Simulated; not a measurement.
# Lu3NbF: a trial structure relaxed, part 2 of 3

The task: take a trial cell of Lu3NbF to zero force and stress.

DFT PBE, scalar-relativistic, plane waves, PAW.

## 3. Coarse relaxation

input.yaml reads:

```yaml
crystal:
  lattice:
    - [4.30231661, 0.0, 0.0]
    - [0.0, 4.30231661, 0.0]
    - [0.0, 0.0, 4.30231661]
  atoms:
    - { symbol: Lu, position: [0.0, 0.0, 0.5] }
    - { symbol: Lu, position: [0.5, 0.0, 0.0] }
    - { symbol: Lu, position: [0.0, 0.5, 0.0] }
    - { symbol: Nb, position: [0.0, 0.0, 0.0] }
    - { symbol: F, position: [0.5, 0.5, 0.5] }
basis:
  ecutwfc: 420
kpoints:
  mp_grid: { grid: [4, 4, 4] }
hamiltonian:
  xc: pbe
scf:
  occupations: { method: gaussian, width: 0.1 }
  lower_state_search: "off"
output:
  forces: true
  stress: true
  eigenvalues: true
relax:
  adjacent_minimum: "off"
  f_tol: 0.04
  max_steps: 70
  cell: { stress_tol: 0.4 }
```

Command:

```
dft run input.yaml --threads 1 --pin off --max-ram 2560MiB --backend cpu --events-out ev --progress --plain --runs-dir out
```

Output:

```text
Warning: RAYON_NUM_THREADS=1 ignored (pool sized by the plan → 1); use --threads N
Engine: dft, x86_64-unknown-linux-gnu
Pseudopotentials: kind: paw
Pseudopotential: Lu, paw, valence charge 25, recommended cutoff 420 eV (normal), Lu.paw
Pseudopotential: Nb, paw, valence charge 13, recommended cutoff 420 eV (normal), Nb.paw
Pseudopotential: F, paw, valence charge 7, recommended cutoff 420 eV (normal), F.paw
Functional definition: PBE
  parameter kappa = 0.804
  parameter beta = 0.06672455060314922
  exchange = pbe_x(kappa = kappa, mu = beta*pi^2/3)
  correlation = pbe_c(beta = beta)
Crystal: 5 atoms, lattice volume = 79.636 Å³
Basis set: ecut = 420 eV, 1551 PW (Γ), exchange–correlation on 60×60×60 points (8 copies of the dense FFT grid, shifted against one another)
Bands: 57, of which v1, the nominal top of the filled ones, is band 48 counted from 1 (47 counted from 0)
Symmetry: 48 space group operations
Space group: Pm-3m (ITA 221), of the structure as read, at distance tolerance 4.3e-5 Å
k-points: 10 of 64
Non-local potential: Lu, projectors of the file, l = 0: 3, l = 1: 2, l = 2: 2, l = 3: 3
Non-local potential: Nb, projectors of the file, l = 0: 3, l = 1: 2, l = 2: 2, l = 3: 1
Non-local potential: F, projectors of the file, l = 0: 2, l = 1: 2, l = 2: 1
PAW form: soft (Blöchl's): semilocal exchange-correlation on the pseudo side does not see the compensation charge
PAW one-centre angular grid: Lu, 590 points (default); XC on 64 Gauss nodes
PAW one-centre angular grid: Nb, 590 points (default); XC on 64 Gauss nodes
PAW one-centre angular grid: F, 110 points (default); XC on 64 Gauss nodes
Initial density: superposition of atomic densities (neutral atoms: chi_scale 0, normalization atom), corrected by the library's trained network
Initial wavefunctions: pseudopotential atomic-orbital guess
Functional: x = pbe(κ = 0.804, μ = 0.2195149727645171), c = pbe(β = 0.06672455060314922)
SCF iter   1: F=—  HF=-49542.862644 eV  |F-HF|=—  |Δ(HF+E_count)|=         —  Δρ=6.56e-2  dr2=9.45e0  ethr=1.77e-3  ⟨swp⟩=7.5  Hψ=2961  notcnv=0  defer=2
preconditioner: auto → Resta (q_TF=auto, 2.810 Å⁻¹)  ε∞=8.3  [insulator: Δε(μ)=0.172 eV  Ē_g=14.319 eV  σ=0.100 eV  W_gap=0.76  n_scr=26 (ndim 8)  ℏωp=38.8 eV  f_vac=0.000  D(μ)=1.75/eV (n_scr^D=6)  ε∞_Penn≈8.3]
SCF iter   2: F=—  HF=-49541.411723 eV  |F-HF|=—  |Δ(HF+E_count)|=    1.45e0  Δρ=2.50e-2  dr2=3.44e-1  ethr=1.77e-3  ⟨swp⟩=4.0  Hψ=1205  notcnv=0  defer=25
preconditioner: auto → Kerker (q_TF=auto, 2.810 Å⁻¹)  [metal: Δε(μ)=0.019 eV  Ē_g=14.323 eV  σ=0.100 eV  W_gap=0.11  n_scr=26 (ndim 8)  ℏωp=38.8 eV  f_vac=0.000  D(μ)=5.85/eV (n_scr^D=80)]
SCF iter   3: F=—  HF=-49541.348224 eV  |F-HF|=—  |Δ(HF+E_count)|=   6.35e-2  Δρ=1.27e-2  dr2=1.31e-1  ethr=3.62e-4  ⟨swp⟩=2.7  Hψ=1183  notcnv=0  defer=27
SCF iter   4: F=—  HF=-49541.330736 eV  |F-HF|=—  |Δ(HF+E_count)|=   1.75e-2  Δρ=7.00e-3  dr2=4.16e-2  ethr=1.37e-4  ⟨swp⟩=2.2  Hψ=975  notcnv=0  defer=27
SCF iter   5: F=—  HF=-49541.319509 eV  |F-HF|=—  |Δ(HF+E_count)|=   1.12e-2  Δρ=3.03e-3  dr2=5.51e-3  ethr=4.38e-5  ⟨swp⟩=3.2  Hψ=1376  notcnv=0  defer=27
SCF iter   6: F=—  HF=-49541.317622 eV  |F-HF|=—  |Δ(HF+E_count)|=   1.89e-3  Δρ=1.26e-3  dr2=1.24e-3  ethr=5.80e-6  ⟨swp⟩=2.2  Hψ=1153  notcnv=0  defer=30
SCF iter   7: F=—  HF=-49541.317599 eV  |F-HF|=—  |Δ(HF+E_count)|=   2.39e-5  Δρ=3.67e-4  dr2=1.30e-4  ethr=1.30e-6  ⟨swp⟩=2.0  Hψ=950  notcnv=0  defer=30
SCF iter   8: F=—  HF=-49541.317596 eV  |F-HF|=—  |Δ(HF+E_count)|=   2.38e-6  Δρ=1.16e-4  dr2=1.41e-5  ethr=1.37e-7  ⟨swp⟩=2.0  Hψ=959  notcnv=0  defer=30
SCF iter   9: F=—  HF=-49541.317873 eV  |F-HF|=—  |Δ(HF+E_count)|=   2.77e-4  Δρ=4.45e-5  dr2=9.16e-7  ethr=1.49e-8  ⟨swp⟩=2.2  Hψ=997  notcnv=0  defer=30
SCF iter  10: F=-49541.317874 eV  HF=-49541.317874 eV  |F-HF|=2.59e-8  |Δ(HF+E_count)|=   1.89e-7  Δρ=9.62e-6  dr2=5.50e-8  ethr=1.05e-10  ⟨swp⟩=14.7  Hψ=4307  notcnv=0
SCF 1 converged in 10 iterations: F = -49541.317874 eV  dr2 = 5.50e-8
relax step   1: F+E_penalty+E_count = -49541.31787351 eV  Δ(F+E_penalty+E_count) = +0.000e0 eV  max|allowed force component| = 2.719e-29 eV/Å  Δτ_max = 0.0000 Å  P = +91.462 GPa  Ω = 79.636 Å³  (10 SCF iters, dr2 threshold 1.00e-7 eV, accepted)
Crystal: 5 atoms, lattice volume = 91.859 Å³
Basis set: ecut = 420 eV, 1791 PW (Γ), exchange–correlation on 60×60×60 points (8 copies of the dense FFT grid, shifted against one another)
Initial density: handed on by an earlier stage of this run
Initial wavefunctions: those handed on with the density
SCF iter   1: F=—  HF=-49547.984127 eV  |F-HF|=—  |Δ(HF+E_count)|=         —  Δρ=5.78e-2  dr2=6.97e0  ethr=3.10e-3  ⟨swp⟩=10.9  Hψ=3460  notcnv=0
preconditioner: auto → Resta (q_TF=auto, 2.744 Å⁻¹)  ε∞=7.6  [insulator: Δε(μ)=0.293 eV  Ē_g=14.038 eV  σ=0.100 eV  W_gap=0.54  n_scr=26 (ndim 8)  ℏωp=36.1 eV  f_vac=0.000  D(μ)=2.84/eV (n_scr^D=18)  ε∞_Penn≈7.6]
SCF iter   2: F=—  HF=-49546.841410 eV  |F-HF|=—  |Δ(HF+E_count)|=    1.14e0  Δρ=2.60e-2  dr2=4.10e-1  ethr=3.10e-3  ⟨swp⟩=3.8  Hψ=1143  notcnv=0  defer=27
preconditioner: auto → Kerker (q_TF=auto, 2.744 Å⁻¹)  [metal: Δε(μ)=0.103 eV  Ē_g=13.841 eV  σ=0.100 eV  W_gap=0.46  n_scr=26 (ndim 8)  ℏωp=36.1 eV  f_vac=0.000  D(μ)=6.57/eV (n_scr^D=80)]
SCF iter   3: F=—  HF=-49546.761210 eV  |F-HF|=—  |Δ(HF+E_count)|=   8.02e-2  Δρ=1.07e-2  dr2=2.36e-1  ethr=4.32e-4  ⟨swp⟩=2.9  Hψ=1411  notcnv=0  defer=31
SCF iter   4: F=—  HF=-49546.689362 eV  |F-HF|=—  |Δ(HF+E_count)|=   7.18e-2  Δρ=7.13e-3  dr2=4.29e-2  ethr=2.49e-4  ⟨swp⟩=3.0  Hψ=1025  notcnv=0  defer=31
SCF iter   5: F=—  HF=-49546.677175 eV  |F-HF|=—  |Δ(HF+E_count)|=   1.22e-2  Δρ=4.19e-3  dr2=1.10e-2  ethr=4.52e-5  ⟨swp⟩=3.3  Hψ=1519  notcnv=0  defer=31
SCF iter   6: F=—  HF=-49546.673235 eV  |F-HF|=—  |Δ(HF+E_count)|=   3.94e-3  Δρ=2.61e-3  dr2=4.45e-3  ethr=1.16e-5  ⟨swp⟩=3.3  Hψ=1346  notcnv=0  defer=31
SCF iter   7: F=—  HF=-49546.673739 eV  |F-HF|=—  |Δ(HF+E_count)|=   5.04e-4  Δρ=1.43e-3  dr2=1.74e-3  ethr=4.68e-6  ⟨swp⟩=3.2  Hψ=1432  notcnv=0  defer=31
SCF iter   8: F=—  HF=-49546.673457 eV  |F-HF|=—  |Δ(HF+E_count)|=   2.82e-4  Δρ=7.49e-4  dr2=4.17e-4  ethr=1.84e-6  ⟨swp⟩=2.0  Hψ=874  notcnv=0  defer=31
SCF iter   9: F=—  HF=-49546.674060 eV  |F-HF|=—  |Δ(HF+E_count)|=   6.03e-4  Δρ=1.05e-4  dr2=8.80e-6  ethr=4.39e-7  ⟨swp⟩=2.6  Hψ=1057  notcnv=0  defer=31
SCF iter  10: F=—  HF=-49546.674058 eV  |F-HF|=—  |Δ(HF+E_count)|=   1.78e-6  Δρ=4.47e-5  dr2=1.96e-6  ethr=9.26e-9  ⟨swp⟩=3.0  Hψ=1452  notcnv=0  defer=31
SCF iter  11: F=-49546.674058 eV  HF=-49546.674058 eV  |F-HF|=1.55e-7  |Δ(HF+E_count)|=   3.97e-7  Δρ=1.63e-5  dr2=2.19e-7  ethr=5.26e-10  ⟨swp⟩=16.4  Hψ=4381  notcnv=0
SCF 2 converged in 11 iterations: F = -49546.674058 eV  dr2 = 2.19e-7
relax step   2: F+E_penalty+E_count = -49546.67405795 eV  Δ(F+E_penalty+E_count) = -5.356e0 eV  max|allowed force component| = 1.138e-29 eV/Å  Δτ_max = 0.0000 Å  P = +53.021 GPa  Ω = 91.859 Å³  energy of the carried Pulay correction = -2.152e-2 eV  (11 SCF iters, dr2 threshold 5.00e-7 eV, accepted)
Crystal: 5 atoms, lattice volume = 105.274 Å³
Basis set: ecut = 420 eV, 2103 PW (Γ), exchange–correlation on 60×60×60 points (8 copies of the dense FFT grid, shifted against one another)
SCF iter   1: F=—  HF=-49551.130070 eV  |F-HF|=—  |Δ(HF+E_count)|=         —  Δρ=5.01e-2  dr2=6.56e0  ethr=3.10e-3  ⟨swp⟩=9.9  Hψ=3246  notcnv=0
preconditioner: auto → Resta (q_TF=auto, 2.682 Å⁻¹)  ε∞=7.1  [insulator: Δε(μ)=0.241 eV  Ē_g=13.656 eV  σ=0.100 eV  W_gap=0.89  n_scr=32 (ndim 8)  ℏωp=33.8 eV  f_vac=0.002  D(μ)=1.25/eV (n_scr^D=6)  ε∞_Penn≈7.1]
SCF iter   2: F=—  HF=-49550.124781 eV  |F-HF|=—  |Δ(HF+E_count)|=    1.01e0  Δρ=2.48e-2  dr2=4.48e-1  ethr=3.10e-3  ⟨swp⟩=3.7  Hψ=1278  notcnv=0  defer=28
preconditioner: auto → Kerker (q_TF=auto, 2.682 Å⁻¹)  [metal: Δε(μ)=0.010 eV  Ē_g=13.506 eV  σ=0.100 eV  W_gap=0.06  n_scr=32 (ndim 8)  ℏωp=33.8 eV  f_vac=0.002  D(μ)=6.42/eV (n_scr^D=80)]
SCF iter   3: F=—  HF=-49550.046377 eV  |F-HF|=—  |Δ(HF+E_count)|=   7.84e-2  Δρ=8.99e-3  dr2=2.16e-1  ethr=4.72e-4  ⟨swp⟩=3.0  Hψ=1380  notcnv=0  defer=30
SCF iter   4: F=—  HF=-49549.980619 eV  |F-HF|=—  |Δ(HF+E_count)|=   6.58e-2  Δρ=6.19e-3  dr2=3.60e-2  ethr=2.28e-4  ⟨swp⟩=2.9  Hψ=1014  notcnv=0  defer=30
SCF iter   5: F=—  HF=-49549.967477 eV  |F-HF|=—  |Δ(HF+E_count)|=   1.31e-2  Δρ=3.64e-3  dr2=1.06e-2  ethr=3.79e-5  ⟨swp⟩=3.3  Hψ=1519  notcnv=0  defer=30
SCF iter   6: F=—  HF=-49549.965615 eV  |F-HF|=—  |Δ(HF+E_count)|=   1.86e-3  Δρ=2.04e-3  dr2=3.62e-3  ethr=1.12e-5  ⟨swp⟩=3.6  Hψ=1358  notcnv=0  defer=30
SCF iter   7: F=—  HF=-49549.966144 eV  |F-HF|=—  |Δ(HF+E_count)|=   5.29e-4  Δρ=9.44e-4  dr2=9.11e-4  ethr=3.81e-6  ⟨swp⟩=3.0  Hψ=1459  notcnv=0  defer=30
SCF iter   8: F=—  HF=-49549.966054 eV  |F-HF|=—  |Δ(HF+E_count)|=   8.98e-5  Δρ=5.33e-4  dr2=2.85e-4  ethr=9.59e-7  ⟨swp⟩=2.2  Hψ=965  notcnv=0  defer=30
SCF iter   9: F=—  HF=-49549.967073 eV  |F-HF|=—  |Δ(HF+E_count)|=   1.02e-3  Δρ=1.01e-4  dr2=1.04e-5  ethr=3.00e-7  ⟨swp⟩=2.6  Hψ=1040  notcnv=0  defer=30
SCF iter  10: F=—  HF=-49549.967071 eV  |F-HF|=—  |Δ(HF+E_count)|=   1.49e-6  Δρ=4.11e-5  dr2=1.83e-6  ethr=1.09e-8  ⟨swp⟩=2.9  Hψ=1379  notcnv=0  defer=30
SCF iter  11: F=-49549.967071 eV  HF=-49549.967071 eV  |F-HF|=9.78e-8  |Δ(HF+E_count)|=   3.99e-7  Δρ=1.71e-5  dr2=2.55e-7  ethr=5.26e-10  ⟨swp⟩=15.2  Hψ=3808  notcnv=0
SCF 3 converged in 11 iterations: F = -49549.967071 eV  dr2 = 2.55e-7
relax step   3: F+E_penalty+E_count = -49549.96707065 eV  Δ(F+E_penalty+E_count) = -3.293e0 eV  max|allowed force component| = 6.870e-30 eV/Å  Δτ_max = 0.0000 Å  P = +28.143 GPa  Ω = 105.274 Å³  energy of the carried Pulay correction = -4.190e-2 eV  (11 SCF iters, dr2 threshold 5.00e-7 eV, accepted)
[... from here on, the SCF cycles and remarks between the steps are left out ...]
relax step   4: F+E_penalty+E_count = -49551.69884283 eV  Δ(F+E_penalty+E_count) = -1.732e0 eV  max|allowed force component| = 1.588e-29 eV/Å  Δτ_max = 0.0000 Å  P = +11.415 GPa  Ω = 119.935 Å³  energy of the carried Pulay correction = -6.110e-2 eV  (11 SCF iters, dr2 threshold 5.00e-7 eV, accepted)
relax step   5: F+E_penalty+E_count = -49552.14681803 eV  Δ(F+E_penalty+E_count) = -4.480e-1 eV  max|allowed force component| = 1.310e-29 eV/Å  Δτ_max = 0.0000 Å  P = +0.626 GPa  Ω = 132.492 Å³  energy of the carried Pulay correction = -7.550e-2 eV  (11 SCF iters, dr2 threshold 5.00e-7 eV, accepted)
relax step   6: F+E_penalty+E_count = -49552.14744445 eV  Δ(F+E_penalty+E_count) = -6.264e-4 eV  max|allowed force component| = 2.663e-28 eV/Å  Δτ_max = 0.0000 Å  P = -0.032 GPa  Ω = 133.302 Å³  energy of the carried Pulay correction = -7.637e-2 eV  (8 SCF iters, dr2 threshold 5.00e-7 eV, accepted)
relax step   7: F+E_penalty+E_count = -49553.04211725 eV  Δ(F+E_penalty+E_count) = -8.947e-1 eV  max|allowed force component| = 2.482e-29 eV/Å  Δτ_max = 0.0000 Å  P = +7.491 GPa  Ω = 133.302 Å³  stress off target by 7.49e0 GPa  SCF on the basis re-selected at this cell (its energy is not comparable with the rows above)  (10 SCF iters)
relax step   8: F+E_penalty+E_count = -49553.35583005 eV  Δ(F+E_penalty+E_count) = -3.137e-1 eV  max|allowed force component| = 2.367e-29 eV/Å  Δτ_max = 0.0000 Å  P = +3.635 GPa  Ω = 142.783 Å³  energy of the carried Pulay correction = -1.002e-2 eV  (9 SCF iters, dr2 threshold 5.00e-7 eV, accepted)
relax step   9: F+E_penalty+E_count = -49553.46743154 eV  Δ(F+E_penalty+E_count) = -1.116e-1 eV  max|allowed force component| = 1.262e-29 eV/Å  Δτ_max = 0.0000 Å  P = +0.518 GPa  Ω = 153.035 Å³  energy of the carried Pulay correction = -2.702e-2 eV  (9 SCF iters, dr2 threshold 5.00e-7 eV, accepted)
relax step  10: F+E_penalty+E_count = -49553.46728997 eV  Δ(F+E_penalty+E_count) = +1.416e-4 eV  max|allowed force component| = 2.055e-29 eV/Å  Δτ_max = 0.0000 Å  P = +0.006 GPa  Ω = 154.881 Å³  energy of the carried Pulay correction = -3.018e-2 eV  (7 SCF iters, dr2 threshold 5.00e-7 eV, accepted)
iter 1 solved again at ethr=1.45e-6 eV; its pass at ethr=3.10e-3 eV (dr2=1.38e-3 eV) is discarded
SCF iter   1: F=—  HF=-49553.502716 eV  |F-HF|=—  |Δ(HF+E_count)|=         —  Δρ=1.09e-3  dr2=3.47e-4  ethr=1.45e-6  ⟨swp⟩=4.2  Hψ=4251  notcnv=0
preconditioner: auto → LDOS  [metal: Δε(μ)=0.103 eV  Ē_g=11.686 eV  σ=0.100 eV  W_gap=0.49  n_scr=32 (ndim 8)  ℏωp=26.9 eV  f_vac=0.109  D(μ)=5.70/eV (n_scr^D=32)  β→1.0]
SCF iter   2: F=—  HF=-49553.503781 eV  |F-HF|=—  |Δ(HF+E_count)|=   1.07e-3  Δρ=9.22e-4  dr2=9.14e-4  ethr=3.65e-7  ⟨swp⟩=3.5  Hψ=1458  notcnv=0  recentre
SCF iter   3: F=—  HF=-49553.503437 eV  |F-HF|=—  |Δ(HF+E_count)|=   3.44e-4  Δρ=3.43e-4  dr2=3.64e-5  ethr=3.65e-7  ⟨swp⟩=3.2  Hψ=1284  notcnv=0
SCF iter   4: F=—  HF=-49553.503836 eV  |F-HF|=—  |Δ(HF+E_count)|=   3.99e-4  Δρ=7.78e-5  dr2=5.42e-6  ethr=3.83e-8  ⟨swp⟩=3.0  Hψ=1391  notcnv=0
SCF iter   5: F=—  HF=-49553.503836 eV  |F-HF|=—  |Δ(HF+E_count)|=   5.47e-7  Δρ=1.16e-5  dr2=7.63e-8  ethr=5.70e-9  ⟨swp⟩=3.0  Hψ=1308  notcnv=0
SCF iter   6: F=—  HF=-49553.503836 eV  |F-HF|=—  |Δ(HF+E_count)|=   1.50e-7  Δρ=2.03e-6  dr2=7.77e-9  ethr=8.03e-11  ⟨swp⟩=3.0  Hψ=1198  notcnv=0
SCF iter   7: F=-49553.503836 eV  HF=-49553.503836 eV  |F-HF|=2.40e-10  |Δ(HF+E_count)|=  3.64e-11  Δρ=6.10e-7  dr2=3.94e-10  ethr=3.37e-12  ⟨swp⟩=8.2  Hψ=3272  notcnv=0
SCF 11 converged in 7 iterations: F = -49553.503836 eV  dr2 = 3.94e-10
relax step  11: F+E_penalty+E_count = -49553.50383642 eV  Δ(F+E_penalty+E_count) = -3.655e-2 eV  max|allowed force component| = 1.388e-29 eV/Å  Δτ_max = 0.0000 Å  P = +0.191 GPa  Ω = 154.881 Å³  stress off target by 1.91e-1 GPa  SCF on the basis re-selected at this cell (its energy is not comparable with the rows above)  (7 SCF iters)
basis re-selected at this cell: Δ(F+E_penalty+E_count) = -3.655e-2 eV, ΔP = +0.185 GPa vs the last step (what re-selecting the basis moved, of the pressure what is left beyond the Pulay correction that the steps carried, after the strain that the cell walked since its last selection, with what the two solves' SCF thresholds leave and, on support functions, any second-order correction that the steps lacked; it is no measure of the basis error at this ecutwfc). This SCF's stress stands 1.91e-1 GPa from its target on what of the cell is left free (relax.cell.stress_tol is 4.00e-1 GPa) and its largest allowed force component is 1.39e-29 eV/Å (relax.f_tol is 4.00e-2 eV/Å): within both
SCF converged after 7 iterations
Free energy (F): -49553.503836 eV
Harris-Foulkes:  -49553.503836 eV  (|F-HF|=2.40e-10)
Internal energy: -49553.475413 eV  (E = F + TS)
E sigma→0 (E₀):  -49553.489625 eV
Entropy (-TS):   -0.028423 eV (-5.685 meV/atom)
Fermi energy:    9.195838 eV
--- Per-component energies (eV) ---
  E_band       = -568.027960
  E_kinetic    = 1850.131278
  E_local      = -25603.393469  (includes V_loc(G=0)·N_el)
  E_nonlocal   = 1932.425092
  E_hartree    = 10728.233624
  E_xc         = -905.283379
  E_vxc        = -1083.927836  (∫ρ·V_xc dr)
  E_paw        = -25398.944907  (= ΣΔE_a)
  E_vpaw       = 880.266963  (= ΣTr[D̂ρ^β])
  E_aug_tail   = 0.002163  (compensation charges beyond the density's cutoff)
  E_ewald      = -12156.645815
  E_smearing   = -0.028423  (= −TS)
  E_closure    = 0.000000  (closes the sum)
  Σ components = -49553.503836   (vs F -49553.503836, Δ=0.00e0)
--- Forces (eV/Å), atoms counted from 1 ---
  atom   1  Lu     0.00000000    -0.00000000    -0.00000000
  atom   2  Lu    -0.00000000     0.00000000     0.00000000
  atom   3  Lu    -0.00000000     0.00000000    -0.00000000
  atom   4  Nb     0.00000000     0.00000000     0.00000000
  atom   5  F      0.00000000    -0.00000000    -0.00000000
  max |Σ_I F_I| component: 1.71e-29 eV/Å
--- Stress (GPa, compression-positive) ---
        0.191205      -0.000000      -0.000000
       -0.000000       0.191205       0.000000
       -0.000000       0.000000       0.191205
  P = ⅓ Tr σ = 0.1912 GPa (1.912 kbar)
--- Band table (eV; the first three rows and the last of 10) ---
  k-point 0: bands = ["-47.6769", "-47.6600", "-47.6600", "-44.6656", "-21.2093", "-21.2093", "-21.2093", "-18.3748", "-18.3748", "-18.3748", "-18.3699", "-18.3699", "-18.3699", "-17.9591", "-17.9591", "-17.9591", "-11.8274", "3.5644", "3.5644", "3.5644", "3.5732", "3.5732", "3.5732", "3.5887", "3.5970", "3.5970", "3.5970", "3.5982", "3.5982", "3.5982", "3.6092", "3.6092", "3.6092", "3.6238", "3.6238", "3.6238", "3.6240", "3.6240", "4.4877", "6.4711", "6.4711", "6.4711", "6.9784", "6.9784", "6.9784", "7.1572", "7.1572", "8.8697", "9.3155", "9.3155", "11.3167", "11.3167", "11.3167", "12.0997", "12.0997", "12.0997", "13.9171"]
  k-point 1: bands = ["-47.6744", "-47.6612", "-47.6600", "-44.6681", "-21.2073", "-21.2073", "-21.0955", "-18.3768", "-18.3768", "-18.3754", "-18.3717", "-18.3717", "-18.3704", "-18.1233", "-17.9591", "-17.9591", "-11.8269", "3.5642", "3.5663", "3.5663", "3.5727", "3.5727", "3.5742", "3.5832", "3.5913", "3.5913", "3.5924", "3.5969", "3.5969", "3.5979", "3.6006", "3.6076", "3.6076", "3.6181", "3.6185", "3.6190", "3.6190", "3.6239", "4.7925", "6.4242", "6.4242", "6.4534", "7.0242", "7.2492", "7.3509", "7.3509", "7.4497", "9.0748", "9.3339", "9.6060", "10.7062", "10.7062", "10.9476", "11.8775", "12.1039", "12.1039", "12.7309"]
  k-point 2: bands = ["-47.6712", "-47.6630", "-47.6600", "-44.6706", "-21.2053", "-21.2053", "-20.9687", "-18.3798", "-18.3798", "-18.3760", "-18.3723", "-18.3723", "-18.3709", "-18.2998", "-17.9591", "-17.9591", "-11.8264", "3.5644", "3.5662", "3.5701", "3.5701", "3.5704", "3.5704", "3.5751", "3.5827", "3.5827", "3.5962", "3.5962", "3.5983", "3.5996", "3.6007", "3.6065", "3.6065", "3.6088", "3.6113", "3.6169", "3.6169", "3.6239", "5.0868", "6.3961", "6.3961", "6.6868", "7.0719", "7.2576", "7.3385", "7.8469", "7.8469", "9.2784", "9.7024", "9.9873", "9.9873", "10.1795", "11.4958", "11.5223", "11.6705", "12.0844", "12.0844"]
  k-point 9: bands = ["-47.6630", "-47.6630", "-47.6630", "-44.6807", "-20.9602", "-20.9602", "-20.9602", "-18.4329", "-18.4329", "-18.4329", "-18.3695", "-18.3280", "-18.3280", "-18.3280", "-18.2642", "-18.2642", "-11.8261", "3.5419", "3.5419", "3.5419", "3.5633", "3.5633", "3.5638", "3.5638", "3.5638", "3.5766", "3.5766", "3.5766", "3.5820", "3.5918", "3.5918", "3.6154", "3.6154", "3.6154", "3.6274", "3.6274", "3.6274", "3.6337", "6.3304", "6.3304", "6.3304", "7.5009", "7.5009", "7.5009", "8.8619", "8.8619", "8.8619", "9.0699", "9.5511", "10.3372", "10.3372", "10.7071", "10.7071", "10.7071", "11.9435", "11.9435", "11.9435"]
--- Relaxed structure (9 steps of the walk, 9 accepted, 2 SCFs on fresh bases) ---
  F+E_penalty+E_count = -49553.50383642 eV   max|allowed force component| = 1.388e-29 eV/Å   (the final SCF, on the basis selected at the relaxed cell)
  cell:  # Å, volume = 154.8814 Å³
    - [5.370315327766016, 2.149117138463361e-33, 1.2839532962581584e-34]
    - [6.083731829535725e-34, 5.370315327766016, -1.0592614694129797e-33]
    - [-4.237045877651919e-33, -1.0592614694129797e-33, 5.370315327766016]
  atoms:
    - { symbol: Lu, position: [-4.138426546472854e-37, -1.8302336926183522e-36, 0.5] }
    - { symbol: Lu, position: [0.5, 1.667028143658436e-36, -3.264111031070164e-37] }
    - { symbol: Lu, position: [1.218212869307679e-36, 0.5, 3.7304126208047026e-37] }
    - { symbol: Nb, position: [-9.326035725504737e-38, 2.098357093415256e-37, 2.3315078823863211e-38] }
    - { symbol: F, position: [0.5, 0.5, 0.5] }
```

It took 2.5 min on 1 thread of Intel Xeon at 2.50GHz (Skylake/Cascade Lake), shared host; peak memory 0.47 GiB.

The steps of the relaxation:

```csv
step,E - E(step 1) (eV/cell),largest force component (eV/Å),pressure (GPa),volume (Å³)
1,0.0000,0.0000,91.46,79.64
2,-5.3562,0.0000,53.02,91.86
3,-8.6492,0.0000,28.14,105.27
4,-10.3810,0.0000,11.42,119.93
5,-10.8289,0.0000,0.63,132.49
6,-10.8296,0.0000,-0.03,133.30
7,-11.7242,0.0000,7.49,133.30
8,-12.0380,0.0000,3.64,142.78
9,-12.1496,0.0000,0.52,153.03
10,-12.1494,0.0000,0.01,154.88
11,-12.1860,0.0000,0.19,154.88
```

Step 1 is the start. Steps 7, 11 each repeat the geometry before them on a plane-wave basis chosen anew, so the energy can jump there without any move.

|  | before | after | change |
| --- | --- | --- | --- |
| a (Å) | 4.302 | 5.370 | +24.8 % |
| b (Å) | 4.302 | 5.370 | +24.8 % |
| c (Å) | 4.302 | 5.370 | +24.8 % |
| volume (Å³/atom) | 15.93 | 30.98 | +94.5 % |
| shortest distance (Å) | 2.151 | 2.685 | +24.8 % |
| space group (0.01 Å) | Pm-3m | Pm-3m | same |

Forces and stress were held to the start's 48 operations: a distortion of lower symmetry was not tested.

[end of part 2 of 3]
